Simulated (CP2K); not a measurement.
# C2H8OSi (SMILES CC[SiH2]O): B3LYP/6-31G(d) (spherical functions)

What is the energy change on altering one bond length of C2H8OSi at B3LYP/6-31G* (spherical functions)? 

The calculation is run with CP2K 2026.2.

1 further run of the same task is left out (set aside as unsound or not needed).

## (1) Starting point

The species is C2H8OSi (12 atoms), meant as a singlet with charge 0. As SMILES, `CC[SiH2]O`. The coordinates come from a PBE0-D4/def2-TZVP relaxation. This is one conformer, not always the lowest.

Bond lengths: C1–C2 1.526 Å, C2–Si3 1.868 Å, Si3–O4 1.653 Å, C1–H5 1.094 Å, C1–H6 1.093 Å, C1–H7 1.093 Å, C2–H8 1.096 Å, C2–H9 1.097 Å, Si3–H10 1.494 Å, Si3–H11 1.484 Å, O4–H12 0.957 Å. Some angles: C1–C2–Si3 113.6°, C2–Si3–O4 112.4°, C1–C2–H8 110.5°, C1–C2–H9 110.5°, Si3–C2–H8 108.4°, Si3–C2–H9 107.5°, C2–C1–H5 111.5°, C2–C1–H6 111.3°, C2–C1–H7 111.8°, C2–Si3–H10 108.7°.

## (2) The energy at B3LYP/6-31G(d) (spherical functions)

File calc.inp:

```
&GLOBAL
   PROJECT calc
   RUN_TYPE ENERGY
   PRINT_LEVEL MEDIUM
&END GLOBAL
&FORCE_EVAL
   METHOD QUICKSTEP
   &DFT
      BASIS_SET_FILE_NAME ./6_31gs.basis
      POTENTIAL_FILE_NAME POTENTIAL
      &QS
         METHOD GAPW
         EPS_DEFAULT 1.0E-10
      &END QS
      &MGRID
         CUTOFF 280
         REL_CUTOFF 50
         NGRIDS 4
      &END MGRID
      &POISSON
         PERIODIC NONE
         POISSON_SOLVER MULTIPOLE
      &END POISSON
      &SCF
         SCF_GUESS ATOMIC
         EPS_SCF 1.0E-07
         MAX_SCF 150
         ADDED_MOS 5
         &DIAGONALIZATION
            ALGORITHM STANDARD
         &END DIAGONALIZATION
         &MIXING
            METHOD DIRECT_P_MIXING
            ALPHA 0.4
         &END MIXING
      &END SCF
      &XC
         &XC_FUNCTIONAL
            &HYB_GGA_XC_B3LYP
            &END HYB_GGA_XC_B3LYP
         &END XC_FUNCTIONAL
         &HF
            FRACTION 0.2
            &SCREENING
               EPS_SCHWARZ 1.0E-10
            &END SCREENING
            &MEMORY
               MAX_MEMORY 1050
            &END MEMORY
         &END HF
      &END XC
      &PRINT
         &MOMENTS
            PERIODIC F
            REFERENCE COM
            MAX_MOMENT 1
         &END MOMENTS
         &MO ON
            ENERGIES T
            OCCUPATION_NUMBERS T
            NDIGITS 6
            &EACH
               QS_SCF 0
            &END EACH
            ADD_LAST NUMERIC
         &END MO
         &LOWDIN ON
         &END LOWDIN
         &HIRSHFELD OFF
         &END HIRSHFELD
      &END PRINT
   &END DFT
   &SUBSYS
      &CELL
         ABC 11.9 10.8 10.1
         PERIODIC NONE
      &END CELL
      &COORD
         C      4.393400     4.854000     4.791500
         C      5.662300     4.573900     5.592500
         Si     7.203500     5.307300     4.833300
         O      7.113400     6.951800     4.692300
         H      4.470700     4.467800     3.771100
         H      4.196300     5.927400     4.723200
         H      3.514000     4.393800     5.248700
         H      5.563300     4.958200     6.613600
         H      5.824300     3.493300     5.689100
         H      7.411200     4.695600     3.486400
         H      8.386000     5.044200     5.691000
         H      6.603500     7.306700     3.964000
      &END COORD
      &KIND C
         BASIS_SET 6-31Gs
         POTENTIAL ALL
         LEBEDEV_GRID 194
         RADIAL_GRID 100
      &END KIND
      &KIND Si
         BASIS_SET 6-31Gs
         POTENTIAL ALL
         LEBEDEV_GRID 194
         RADIAL_GRID 100
      &END KIND
      &KIND O
         BASIS_SET 6-31Gs
         POTENTIAL ALL
         LEBEDEV_GRID 194
         RADIAL_GRID 100
      &END KIND
      &KIND H
         BASIS_SET 6-31Gs
         POTENTIAL ALL
         LEBEDEV_GRID 194
         RADIAL_GRID 100
      &END KIND
   &END SUBSYS
&END FORCE_EVAL
```

Launch:

```console
OMP_NUM_THREADS=1 cp2k.psmp -i calc.inp > calc.out 2>&1
```

What it wrote:

```text
CP2K| version string:                                       CP2K version 2026.2
[...]
 GLOBAL| Method name                                                        CP2K
[...]
 GLOBAL| Run type                                                         ENERGY
[...]
 DFT| Spin restricted Kohn-Sham (RKS) calculation                            RKS
 DFT| Multiplicity                                                             1
[...]
 DFT| Charge                                                                   0
[...]
 FUNCTIONAL| HYB_GGA_XC_B3LYP:
[...]
 QS| Method:                                                                GAPW
[...]
 QS| Density cutoff [a.u.]:                                                140.0
[...]
 QS| Relative density cutoff [a.u.]:                                        25.0
[...]
                             - Atoms:                                         12
[...]
                             - Spherical basis functions:                     76
[...]
 Number of electrons:                                                         42
[...]
     1 P_Mix/Diag. 0.40E+00    7.3     0.50055422      -446.2735734158 -4.46E+02
[...]
    14 DIIS/Diag.  0.57E-07    2.9     0.00000005      -445.7778683528  1.14E-13
  *** SCF run converged in    14 steps ***
[...]
  Overlap energy of the core charge distribution:               0.00000411758192
  Self energy of the core charge distribution:               -268.07981238165365
  Core Hamiltonian energy:                                   -178.56981451728763
  Hartree energy:                                              82.91048883401052
  Exchange-correlation energy:                                -13.09536977915576
  Hartree-Fock Exchange energy:                                -8.37942152860511
[...]
                     Mulliken Population Analysis
 #  Atom  Element  Kind  Atomic population                           Net charge
       1     C        1          6.449481                             -0.449481
       2     C        1          6.469276                             -0.469276
       3     Si       2         13.337819                              0.662181
       4     O        3          8.717482                             -0.717482
       5     H        4          0.848750                              0.151250
       6     H        4          0.856055                              0.143945
       7     H        4          0.848923                              0.151077
       8     H        4          0.839358                              0.160642
       9     H        4          0.845572                              0.154428
      10     H        4          1.114239                             -0.114239
      11     H        4          1.093409                             -0.093409
      12     H        4          0.579636                              0.420364
[...]
  Dipole moment [Debye]
    X= -0.1448776E+01 Y= -0.3783963E+00 Z= -0.7860944E+00  Total=      1.6911768
 ENERGY| Total FORCE_EVAL ( QS ) energy [hartree]           -445.777868352846895
[...]
```

Run time: 52 s. Hardware: 1 thread of Intel Xeon at 2.70GHz, shared host; peak memory 0.78 GiB.

## (3) The distorted shape

File job.inp:

```
&GLOBAL
   PROJECT_NAME job
   RUN_TYPE ENERGY
   PRINT_LEVEL MEDIUM
&END GLOBAL

&FORCE_EVAL
   METHOD QUICKSTEP
   &DFT
      BASIS_SET_FILE_NAME ./6_31gs.basis
      POTENTIAL_FILE_NAME POTENTIAL
      # Quickstep
      &QS
         METHOD GAPW
         EPS_DEFAULT 1.0E-10
      &END QS
      &MGRID
         CUTOFF 280
         REL_CUTOFF 50
         NGRIDS 4
      &END MGRID
      # isolated system
      &POISSON
         PERIODIC NONE
         POISSON_SOLVER MULTIPOLE
      &END POISSON
      &SCF
         SCF_GUESS ATOMIC
         EPS_SCF 1.0E-07
         MAX_SCF 100
         ADDED_MOS 3
         &DIAGONALIZATION
            ALGORITHM STANDARD
         &END DIAGONALIZATION
         &MIXING
            METHOD DIRECT_P_MIXING
            ALPHA 0.4
         &END MIXING
      &END SCF
      # functional
      &XC
         &XC_FUNCTIONAL
            &HYB_GGA_XC_B3LYP
            &END HYB_GGA_XC_B3LYP
         &END XC_FUNCTIONAL
         &HF
            FRACTION 0.2
            &SCREENING
               EPS_SCHWARZ 1.0E-10
            &END SCREENING
            &MEMORY
               MAX_MEMORY 1050
            &END MEMORY
         &END HF
      &END XC
      # extra output
      &PRINT
         &MOMENTS
            PERIODIC F
            REFERENCE COM
            MAX_MOMENT 1
         &END MOMENTS
         &MO ON
            ENERGIES T
            OCCUPATION_NUMBERS T
            NDIGITS 6
            &EACH
               QS_SCF 0
            &END EACH
            ADD_LAST NUMERIC
         &END MO
         &LOWDIN ON
         &END LOWDIN
         &HIRSHFELD OFF
         &END HIRSHFELD
      &END PRINT
   &END DFT
   &SUBSYS
      # box in angstrom
      &CELL
         ABC 12.9 10.8 10.5
         PERIODIC NONE
      &END CELL
      &COORD
         C     -2.477139    -0.091016    -0.771212
         C     -0.193100    -0.595200     0.670600
         Si     1.348100     0.138200    -0.088600
         O      1.258000     1.782700    -0.229600
         H     -2.399839    -0.477216    -1.791612
         H     -2.674239     0.982384    -0.839512
         H     -3.356539    -0.551216    -0.314012
         H     -0.292100    -0.210900     1.691700
         H     -0.031100    -1.675800     0.767200
         H      1.555800    -0.473500    -1.435500
         H      2.530600    -0.124900     0.769100
         H      0.748100     2.137600    -0.957900
      &END COORD
      &TOPOLOGY
         &CENTER_COORDINATES
         &END CENTER_COORDINATES
      &END TOPOLOGY
      &KIND C
         BASIS_SET 6-31Gs
         POTENTIAL ALL
         LEBEDEV_GRID 194
         RADIAL_GRID 100
      &END KIND
      &KIND Si
         BASIS_SET 6-31Gs
         POTENTIAL ALL
         LEBEDEV_GRID 194
         RADIAL_GRID 100
      &END KIND
      &KIND O
         BASIS_SET 6-31Gs
         POTENTIAL ALL
         LEBEDEV_GRID 194
         RADIAL_GRID 100
      &END KIND
      &KIND H
         BASIS_SET 6-31Gs
         POTENTIAL ALL
         LEBEDEV_GRID 194
         RADIAL_GRID 100
      &END KIND
   &END SUBSYS
&END FORCE_EVAL
```

Launch:

```console
OMP_NUM_THREADS=1 cp2k.psmp job.inp > job.out
```

What it wrote, cut to the lines that bear on the results:

```text
CP2K| version string:                                       CP2K version 2026.2
[...]
 GLOBAL| Method name                                                        CP2K
[...]
 GLOBAL| Run type                                                         ENERGY
[...]
 DFT| Spin restricted Kohn-Sham (RKS) calculation                            RKS
 DFT| Multiplicity                                                             1
[...]
 DFT| Charge                                                                   0
[...]
 FUNCTIONAL| HYB_GGA_XC_B3LYP:
[...]
 QS| Method:                                                                GAPW
[...]
 QS| Density cutoff [a.u.]:                                                140.0
[...]
 QS| Relative density cutoff [a.u.]:                                        25.0
[...]
                             - Atoms:                                         12
[...]
                             - Spherical basis functions:                     76
[...]
 Number of electrons:                                                         42
[...]
     1 P_Mix/Diag. 0.40E+00    7.1     0.50017104      -445.8237312304 -4.46E+02
[...]
    17 DIIS/Diag.  0.11E-06    3.8     0.00000005      -445.6252963266 -7.39E-13
  *** SCF run converged in    17 steps ***
[...]
  Overlap energy of the core charge distribution:               0.00000405526762
  Self energy of the core charge distribution:               -268.07981238165365
  Core Hamiltonian energy:                                   -179.00959491292193
  Hartree energy:                                              83.37245410818731
  Exchange-correlation energy:                                -12.94033270350647
  Hartree-Fock Exchange energy:                                -8.32979819265748
[...]
                     Mulliken Population Analysis
 #  Atom  Element  Kind  Atomic population                           Net charge
       1     C        1          6.467806                             -0.467806
       2     C        1          6.478936                             -0.478936
       3     Si       2         13.361487                              0.638513
       4     O        3          8.716982                             -0.716982
[...]
  Dipole moment [Debye]
    X= -0.1539140E+01 Y= -0.3603808E+00 Z= -0.8562720E+00  Total=      1.7977844
 ENERGY| Total FORCE_EVAL ( QS ) energy [hartree]           -445.625296326616819
[...]
```

It took 70 s on 1 thread of Intel Xeon at 2.70GHz, shared host; peak memory 0.85 GiB.

## (4) Summary of results

At B3LYP/6-31G* (spherical functions):

```
                                                         quantity          value
                                        first shape: total energy  -445.77787 Eh
                                       first shape: dipole moment         1.69 D
                                         first shape: HOMO energy       -7.57 eV
                                         first shape: LUMO energy        0.78 eV
                                       first shape: HOMO–LUMO gap        8.35 eV
                                    distorted shape: total energy  -445.62530 Eh
                                   distorted shape: dipole moment         1.80 D
                                     distorted shape: HOMO energy       -6.59 eV
                                     distorted shape: LUMO energy       -2.66 eV
                                   distorted shape: HOMO–LUMO gap        3.93 eV
energy change with the C1–C2 bond stretched from 1.526 to 2.748 Å       4.152 eV
```

One bond (distorted shape) is far stretched, which a spin-restricted single reference describes badly; a broken-symmetry solution may lie lower. With the C1–C2 bond stretched from 1.526 to 2.748 Å the energy rises by 4.15 eV (96 kcal/mol). The first shape isn't relaxed at this level, so the change isn't measured from a minimum. A restricted reference can't describe the breaking bond well at this length.
